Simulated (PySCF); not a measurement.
# C5H6FNO2: a tour of settings

Which settings matter for C5H6FNO2 (`N#C[C@@H]1CO[C@@H](F)CO1`), and how do bad ones show?

Programs: PySCF 2.14.0, with density-fitted response routines of our own. Each step states its level of theory. These are calculated values for one molecule in the gas phase, unless marked as measured. Atoms count from 0, in the outputs and in this text.

## Step 1: The molecule as given

15 atoms, charge 0, multiplicity 1; geometry from: GFN2-xTB.

Bonds of the start (Å): N0–C1 1.14, C1–C2 1.46, C2–C3 1.54, C3–O4 1.42, O4–C5 1.38, C5–F6 1.38, C5–C7 1.53, C7–O8 1.41, O8–C2 1.42, C2–H9 1.10, C3–H10 1.10, C3–H11 1.09, C5–H12 1.10, C7–H13 1.09, C7–H14 1.10.

## Step 2: TDDFT and polarisability: BP86/6-31++G**

Job settings and geometry (Å):

```
{"job": {"kind": "uv", "xc": "BP86", "basis": "6-31++G**", "nstates": 12, "ntriplets": 5, "tda": true, "scf": {"conv": 1e-08}}, "charge": 0, "multiplicity": 1}
N      2.523550    -1.126171     1.250634
C      1.915305    -0.654601     0.406792
C      1.104410    -0.073727    -0.655451
C      0.529136     1.282185    -0.209236
O     -0.406028     1.103032     0.844057
C     -1.416657     0.229593     0.513900
F     -2.234161     0.807821    -0.442014
C     -0.903921    -1.112155    -0.021048
O      0.052615    -0.941776    -1.042893
H      1.728375     0.053454    -1.548008
H      0.038258     1.758687    -1.067169
H      1.305595     1.935738     0.189384
H     -2.034509     0.094822     1.409799
H     -1.726055    -1.669644    -0.470835
H     -0.480328    -1.679268     0.820176
```

Method: TDA BP86/6-31++G**, vertical, gas phase, core orbitals frozen in the response.

Launch:

```
$ OMP_NUM_THREADS=1 python probes_run.py task.json out
```

This one command runs all jobs of the session in turn.

Output:

```text
final grid: 133288 points
cycle   1  E = -498.9905552284  dE =  1.346e+00  |g| = 9.143e-01  |ddm| = 5.451e+00
cycle   2  E = -498.3356369645  dE =  6.549e-01  |g| = 2.031e+00  |ddm| = 3.890e+00
cycle   3  E = -499.1168064950  dE = -7.812e-01  |g| = 3.891e-01  |ddm| = 2.829e+00
cycle   4  E = -499.1443864386  dE = -2.758e-02  |g| = 1.787e-01  |ddm| = 7.555e-01
cycle   5  E = -499.1509846556  dE = -6.598e-03  |g| = 4.091e-02  |ddm| = 2.329e-01
cycle   6  E = -499.1512886504  dE = -3.040e-04  |g| = 1.754e-02  |ddm| = 8.174e-02
cycle   7  E = -499.1513404606  dE = -5.181e-05  |g| = 4.005e-03  |ddm| = 2.349e-02
cycle   8  E = -499.1513438718  dE = -3.411e-06  |g| = 7.653e-04  |ddm| = 9.910e-03
cycle   9  E = -499.1513439863  dE = -1.145e-07  |g| = 2.617e-04  |ddm| = 2.060e-03
cycle  10  E = -499.1513440008  dE = -1.451e-08  |g| = 1.038e-04  |ddm| = 6.186e-04
cycle  11  E = -499.1513440013  dE = -4.935e-10  |g| = 9.089e-05  |ddm| = 2.652e-04
converged SCF energy = -499.1513440013

Static polarisability (au): isotropic 68.259, principal 58.025 67.242 79.510

Singlet excitations
state   eV       nm        f      main configurations
  1   5.5465    223.5   0.00195   H->L 0.99
  2   5.9697    207.7   0.01107   H->L+1 0.99
  3   6.3115    196.4   0.00977   H->L+2 0.96
  4   6.5553    189.1   0.02464   H-1->L 0.90
  5   6.6751    185.7   0.02785   H->L+3 0.98
  6   6.9165    179.3   0.01408   H-1->L+1 0.79, H-2->L 0.18
  7   6.9912    177.3   0.00323   H-2->L 0.66, H->L+4 0.15, H-1->L+1 0.13
  8   7.0440    176.0   0.00766   H->L+4 0.78, H-2->L 0.10
  9   7.1587    173.2   0.01185   H->L+5 0.77, H->L+6 0.19
 10   7.2343    171.4   0.00441   H->L+6 0.76, H->L+5 0.14
 11   7.2609    170.8   0.00318   H-1->L+2 0.93
 12   7.3814    168.0   0.00311   H-2->L+1 0.90

Triplet excitations (Tamm-Dancoff, eV): 5.3231 5.8348 6.1836 6.2216 6.5114
```

Wall time 43 s (1 thread of Intel Xeon Platinum 8488C, shared host); peak memory 0.72 GiB.

Frontier orbitals and where they lie:

| orbital | eV | atoms |
| --- | --- | --- |
| HOMO−3 | -8.69 | N0 43 %, C1 28 %, F6 11 % |
| HOMO−2 | -8.16 | O4 22 %, O8 18 %, F6 13 % |
| HOMO−1 | -7.71 | O4 37 %, O8 26 %, F6 6 % |
| HOMO | -6.74 | O8 39 %, O4 21 %, C5 8 % |
| LUMO | -1.30 | N0 31 %, C1 27 %, C2 14 % |
| LUMO+1 | -0.84 | C1 25 %, N0 24 %, H9 11 % |
| LUMO+2 | -0.47 | C1 13 %, H12 13 %, N0 10 % |

With each of the 12 states as a Gaussian band of 0.4 eV half-width at 1/e, the curve within the window shown has maxima at 184 nm (ε 3,000) L/(mol cm). Beyond the last state computed it falls off for lack of states. The curve at chosen wavelengths:

```csv
nm,ε (L/mol/cm)
161,301
165,764
168,1240
172,1903
175,2338
179,2778
182,2968
186,2966
189,2757
193,2284
197,1754
200,1407
204,1050
207,851
211,644
214,517
218,375
222,264
225,199
229,133
232,97
236,62
239,43
243,26
246,17
250,9
```

Leading natural transition orbitals of singlet state 5: the hole lies on O8 38 %; O4 21 %; C5, C7 about 7 % each; the particle on H9, H12 about 17 % each; H13 15 %; H11 11 %.

Leading natural transition orbitals of singlet state 1: the hole lies on O8 37 %; O4 22 %; C5, C7 about 7 % each; the particle on N0 32 %; C1 26 %; O8 11 %.

Further results of this job:

| property | computed |
| --- | --- |
| dipole moment (D) | 1.92 |
| polarisability (Å³) | 10.11 |
| HOMO–LUMO gap (eV) | 5.44 |
| −ε(HOMO) (eV) | 6.74 |

The fields below are evaluated on a grid from the run's orbitals.

Frontier orbitals at BP86/6-31++G**, with the share of their density that lies nearest to each atom:

| orbital | energy (eV) | lies on |
| --- | --- | --- |
| HOMO | -6.74 | O8 38 %; O4 21 %; C5, C7 about 7 % each |
| LUMO | -1.30 | N0 31 %; C1 26 %; O8 12 % |

ELF in a plane through or near 4 of the atoms.

Ten even steps from '0' (0.00) to '9' (1.00):
```
0000000000000000000000000000
0000000000000000000000000000
0000000000000000000000000000
0000000001000000000000000000
0000001366421000000000000000
0000004899964200000232000000
0000003899973444201455210000
0000000278811776523443200000
0000000013554666733421000000
0000000111343224562341000000
0000136667741004776642000000
0000247632551015664200000000
0001347721451059863100000000
0001357887740189995100000000
0001456665410299995100000000
0000245543200059962000000000
0000013321000014410000000000
0000000000000000000000000000
0000000000000000000000000000
0000000000000000000000000000
```
The map spans 9.7 Å across and 9.0 Å up, centred on the molecule. Atoms in the plane (x, y in Å): C1 (-1.8, -1.0), C3 (-0.7, 1.2), C5 (1.4, 0.3), H14 (0.7, -1.7).

On the surface of density 0.002 e/bohr³ the electrostatic potential runs from -1.50 V near N0 to 1.64 V near H9.

## Step 3: Indirect couplings: BP86/pcseg-1

Same as in step 2 but for these lines:

```diff
@@ -1,2 +1,2 @@
-{"job": {"kind": "uv", "xc": "BP86", "basis": "6-31++G**", "nstates": 12, "ntriplets": 5, "tda": true, "scf": {"conv": 1e-08}}, "charge": 0, "multiplicity": 1}
+{"job": {"kind": "j", "xc": "BP86", "basis": "pcseg-1", "scf": {"conv": 1e-11}}, "charge": 0, "multiplicity": 1}
 N      2.523550    -1.126171     1.250634
```

Method: BP86/pcseg-1 indirect spin-spin coupling, non-relativistic, gas phase.

Output:

```text
final grid: 133288 points
cycle   1  E = -498.9024696614  dE =  1.331e+00  |g| = 8.753e-01  |ddm| = 4.137e+00
cycle   2  E = -498.3328197258  dE =  5.696e-01  |g| = 1.912e+00  |ddm| = 2.559e+00
cycle   3  E = -499.0122870912  dE = -6.795e-01  |g| = 3.929e-01  |ddm| = 1.885e+00
cycle   4  E = -499.0411916660  dE = -2.890e-02  |g| = 1.640e-01  |ddm| = 3.879e-01
cycle   5  E = -499.0466895550  dE = -5.498e-03  |g| = 3.590e-02  |ddm| = 1.554e-01
cycle   6  E = -499.0469184710  dE = -2.289e-04  |g| = 1.540e-02  |ddm| = 3.916e-02
cycle   7  E = -499.0469585416  dE = -4.007e-05  |g| = 3.475e-03  |ddm| = 1.429e-02
cycle   8  E = -499.0469609071  dE = -2.366e-06  |g| = 7.090e-04  |ddm| = 4.054e-03
cycle   9  E = -499.0469610645  dE = -1.573e-07  |g| = 2.476e-04  |ddm| = 8.748e-04
cycle  10  E = -499.0469610768  dE = -1.235e-08  |g| = 9.220e-05  |ddm| = 3.189e-04
cycle  11  E = -499.0469610776  dE = -8.023e-10  |g| = 6.382e-05  |ddm| = 1.241e-04
cycle  12  E = -499.0469610784  dE = -8.009e-10  |g| = 6.026e-06  |ddm| = 5.753e-05
cycle  13  E = -499.0469610784  dE = -5.571e-12  |g| = 4.914e-06  |ddm| = 9.693e-06
cycle  14  E = -499.0469610784  dE = -3.411e-12  |g| = 1.096e-06  |ddm| = 4.229e-06
converged SCF energy = -499.0469610784

Indirect spin-spin couplings (Hz)
  i      j    bonds     total        FC       PSO       DSO        SD
  0 N    9 H    3     -1.599    -1.420    -0.364     0.185         -
  0 N   10 H    4     -0.431    -0.452    -0.153     0.173         -
  1 C    9 H    2     -4.548    -4.545    -0.133     0.130         -
  1 C   10 H    3      7.687     7.752     0.244    -0.308         -
  1 C   11 H    3      1.282     1.116    -0.119     0.284         -
  1 C   13 H    4     -0.504    -0.427     0.188    -0.265         -
  1 C   14 H    4      0.574     0.362    -0.297     0.510         -
  2 C    6 F    4      2.759     2.745     0.255    -0.090    -0.151
  2 C    9 H    1    159.521   158.524    -0.309     1.307         -
  2 C   10 H    2      1.539     1.500    -0.136     0.175         -
  2 C   11 H    2      2.450     2.383    -0.026     0.094         -
  2 C   12 H    4     -0.554    -0.389     0.192    -0.358         -
  2 C   13 H    3      6.406     6.599     0.308    -0.501         -
  2 C   14 H    3      1.607     1.530     0.003     0.074         -
  3 C    6 F    3      3.926     3.939    -0.037     0.070    -0.045
  3 C    9 H    2      0.832     0.773    -0.024     0.082         -
  3 C   10 H    1    156.960   156.061    -0.303     1.202         -
  3 C   11 H    1    152.322   151.513    -0.319     1.128         -
  3 C   12 H    3      5.999     6.218     0.340    -0.560         -
  3 C   13 H    4     -0.351    -0.199     0.225    -0.378         -
  3 C   14 H    4      0.229     0.286     0.108    -0.165         -
  4 O    6 F    2    -25.633   -10.493    -7.872    -0.015    -7.254
  4 O    9 H    3     -1.243    -1.418    -0.052     0.226         -
  4 O   10 H    2     -2.484    -1.936    -0.554     0.006         -
  4 O   11 H    2    -11.948   -11.280    -0.628    -0.040         -
  4 O   12 H    2    -16.553   -16.713     0.185    -0.026         -
  4 O   13 H    3     -1.387    -1.546    -0.092     0.251         -
  4 O   14 H    3     -0.321    -0.203    -0.089    -0.028         -
  5 C    6 F    1   -277.731  -295.438     2.652     1.165    13.889
  5 C    9 H    4     -0.542    -0.374     0.179    -0.347         -
  5 C   10 H    3      2.045     2.046    -0.094     0.094         -
  5 C   11 H    3      5.226     5.428     0.299    -0.501         -
  5 C   12 H    1    172.989   172.318    -0.826     1.496         -
  5 C   13 H    2     -0.863    -0.927    -0.117     0.181         -
  5 C   14 H    2      7.472     7.354    -0.146     0.264         -
  6 F    7 C    2     26.118    26.550    -1.818     0.139     1.247
  6 F    8 O    3      0.331     0.027     0.298    -0.029     0.035
  6 F    9 H    5     -0.421    -0.190     0.777    -0.902    -0.106
  6 F   10 H    4      2.059     1.245    -0.346     1.420    -0.260
  6 F   11 H    4     -0.256     0.206     1.082    -1.382    -0.163
  6 F   12 H    2     46.567    48.392     2.022    -0.530    -3.316
  6 F   13 H    3      4.439     3.034     1.471     0.508    -0.574
  6 F   14 H    3     29.505    31.213     0.172    -1.743    -0.136
  7 C    9 H    3      5.278     5.473     0.335    -0.530         -
  7 C   11 H    4     -0.463    -0.302     0.233    -0.393         -
  7 C   12 H    2      9.099     9.095    -0.077     0.080         -
  7 C   13 H    1    155.723   154.884    -0.338     1.178         -
  7 C   14 H    1    148.451   147.485    -0.258     1.224         -
  8 O    9 H    2    -10.483    -9.771    -0.673    -0.039         -
  8 O   10 H    3     -0.828    -0.689    -0.072    -0.068         -
  8 O   11 H    3     -1.407    -1.574    -0.070     0.238         -
  8 O   12 H    3     -0.833    -1.005    -0.066     0.239         -
  8 O   13 H    2    -13.614   -12.928    -0.657    -0.029         -
  8 O   14 H    2     -2.920    -2.425    -0.522     0.028         -
  9 H   10 H    3      1.871     1.579    -0.135     0.426         -
  9 H   11 H    3      0.070     0.060     0.314    -0.303         -
  9 H   12 H    5      0.321     1.004     1.322    -2.005         -
  9 H   13 H    4     -1.029    -0.442     1.336    -1.923         -
  9 H   14 H    4     -1.179    -0.570     1.242    -1.850         -
 10 H   11 H    2     -9.902    -9.565     1.429    -1.766         -
 10 H   12 H    4     -1.342    -0.621     1.323    -2.043         -
 10 H   13 H    5     -0.470    -0.076     0.711    -1.105         -
 10 H   14 H    5     -0.645    -0.060     1.159    -1.743         -
 11 H   12 H    4     -1.310    -0.683     1.353    -1.980         -
 11 H   14 H    5     -0.520    -0.087     0.840    -1.274         -
 12 H   13 H    3     -0.019    -0.016     0.326    -0.329         -
 12 H   14 H    3      0.293    -0.041    -0.238     0.572         -
 13 H   14 H    2    -10.298    -9.972     1.383    -1.709         -
```

It took 28 s on 1 thread of Intel Xeon Platinum 8488C, shared host; peak memory 0.64 GiB.

The basis is not made for couplings: without tight functions at the nuclei these values are rough.

Couplings of 1 Hz or more over one to four bonds, nine at most for each number (isotopes 13C, 19F, 1H, 15N, 17O):

| pair | bonds | J (Hz) | Fermi contact (Hz) | dihedral (°) |
| --- | --- | --- | --- | --- |
| C5–F6 | 1 | -277.7 | -295.4 | – |
| C5–H12 | 1 | 173.0 | 172.3 | – |
| C2–H9 | 1 | 159.5 | 158.5 | – |
| C3–H10 | 1 | 157.0 | 156.1 | – |
| C7–H13 | 1 | 155.7 | 154.9 | – |
| C3–H11 | 1 | 152.3 | 151.5 | – |
| C7–H14 | 1 | 148.5 | 147.5 | – |
| F6–H12 | 2 | 46.6 | 48.4 | – |
| F6–C7 | 2 | 26.1 | 26.6 | – |
| O4–F6 | 2 | -25.6 | -10.5 | – |
| O4–H12 | 2 | -16.6 | -16.7 | – |
| O8–H13 | 2 | -13.6 | -12.9 | – |
| O4–H11 | 2 | -11.9 | -11.3 | – |
| O8–H9 | 2 | -10.5 | -9.8 | – |
| H13–H14 | 2 | -10.3 | -10.0 | – |
| H10–H11 | 2 | -9.9 | -9.6 | – |
| F6–H14 | 3 | 29.5 | 31.2 | -166 |
| C1–H10 | 3 | 7.7 | 7.8 | 172 |
| C2–H13 | 3 | 6.4 | 6.6 | 172 |
| C3–H12 | 3 | 6.0 | 6.2 | 175 |
| C7–H9 | 3 | 5.3 | 5.5 | -175 |
| C5–H11 | 3 | 5.2 | 5.4 | -176 |
| F6–H13 | 3 | 4.4 | 3.0 | -45 |
| C3–F6 | 3 | 3.9 | 3.9 | -69 |
| C5–H10 | 3 | 2.0 | 2.0 | 65 |
| C2–F6 | 4 | 2.8 | 2.7 | – |
| F6–H10 | 4 | 2.1 | 1.2 | – |
| H10–H12 | 4 | -1.3 | -0.6 | – |
| H11–H12 | 4 | -1.3 | -0.7 | – |
| H9–H14 | 4 | -1.2 | -0.6 | – |
| H9–H13 | 4 | -1.0 | -0.4 | – |

The spin-dipole term was solved for some atoms only; pairs without it lack that part.

The response was solved for the nuclei of F, H alone, so couplings that need other nuclei can be missing.

Quadrupole couplings from the field gradients of the same density:

| atom | isotope | eQq/h (MHz) | η |
| --- | --- | --- | --- |
| O8 | 17O | 11.7 | 0.91 |
| O4 | 17O | -10.6 | 0.95 |
| N0 | 14N | -3.798 | 0.15 |

## Step 4: Excited states and response: WP04/def2-SVPD

Same as in step 3 but for these lines:

```diff
@@ -1,2 +1,2 @@
-{"job": {"kind": "j", "xc": "BP86", "basis": "pcseg-1", "scf": {"conv": 1e-11}}, "charge": 0, "multiplicity": 1}
+{"job": {"kind": "uv", "xc": "WP04", "basis": "def2-SVPD", "nstates": 3, "ntriplets": 5, "tda": false, "scf": {"conv": 1e-06}}, "charge": 0, "multiplicity": 1}
 N      2.523550    -1.126171     1.250634
```

With the program's defaults for keys left out, this is: TDDFT WP04/def2-SVPD, vertical, gas phase, core orbitals frozen in the response.

Output:

```text
final grid: 133288 points
cycle   1  E = -508.9089356942  dE =  1.405e+00  |g| = 1.307e+00  |ddm| = 6.993e+00
cycle   2  E = -508.0189139579  dE =  8.900e-01  |g| = 2.482e+00  |ddm| = 3.986e+00
cycle   3  E = -509.1766625790  dE = -1.158e+00  |g| = 4.301e-01  |ddm| = 2.983e+00
cycle   4  E = -509.2101933841  dE = -3.353e-02  |g| = 1.990e-01  |ddm| = 5.457e-01
cycle   5  E = -509.2181159647  dE = -7.923e-03  |g| = 4.570e-02  |ddm| = 2.624e-01
cycle   6  E = -509.2185379400  dE = -4.220e-04  |g| = 1.556e-02  |ddm| = 7.725e-02
cycle   7  E = -509.2185791238  dE = -4.118e-05  |g| = 3.328e-03  |ddm| = 2.033e-02
cycle   8  E = -509.2185812698  dE = -2.146e-06  |g| = 7.282e-04  |ddm| = 5.218e-03
cycle   9  E = -509.2185813678  dE = -9.795e-08  |g| = 2.849e-04  |ddm| = 1.417e-03
converged SCF energy = -509.2185813678

Static polarisability (au): isotropic 63.941, principal 55.344 63.031 73.448

Singlet excitations
state   eV       nm        f      main configurations
  1   6.5383    189.6   0.00103   H->L 0.99
  2   7.1242    174.0   0.01250   H->L+1 0.99
  3   7.4407    166.6   0.01071   H-1->L 0.72, H-2->L 0.13, H-3->L 0.08

Triplet excitations (Tamm-Dancoff, eV): 6.2512 6.2857 6.7756 6.8339 7.0540
```

Wall time 38 s (1 thread of Intel Xeon Platinum 8488C, shared host); peak memory 1 GiB.

In short: HOMO -9.48 eV, LUMO -2.29 eV; lowest singlet 6.54 eV.

## Step 5: NMR shieldings: OLYP/pcseg-1

Same as in step 4 but for these lines:

```diff
@@ -1,2 +1,2 @@
-{"job": {"kind": "uv", "xc": "WP04", "basis": "def2-SVPD", "nstates": 3, "ntriplets": 5, "tda": false, "scf": {"conv": 1e-06}}, "charge": 0, "multiplicity": 1}
+{"job": {"kind": "nmr", "xc": "OLYP", "basis": "pcseg-1", "pop": false, "scf": {"max_cycle": 77}}, "charge": 0, "multiplicity": 2}
 N      2.523550    -1.126171     1.250634
```

Level: OLYP/pcseg-1.

Output:

```text
RuntimeError: Electron number 68 and spin 1 are not consistent
Note mol.spin = 2S = Nalpha - Nbeta, not 2S+1
```

Hardware: 1 thread of Intel Xeon Platinum 8488C, shared host.

Diagnosis: Charge and multiplicity don't fit the number of electrons: an even count needs an odd multiplicity, and the reverse. The remedy is to mend the charge or the multiplicity.

[end of part 1 of 2]
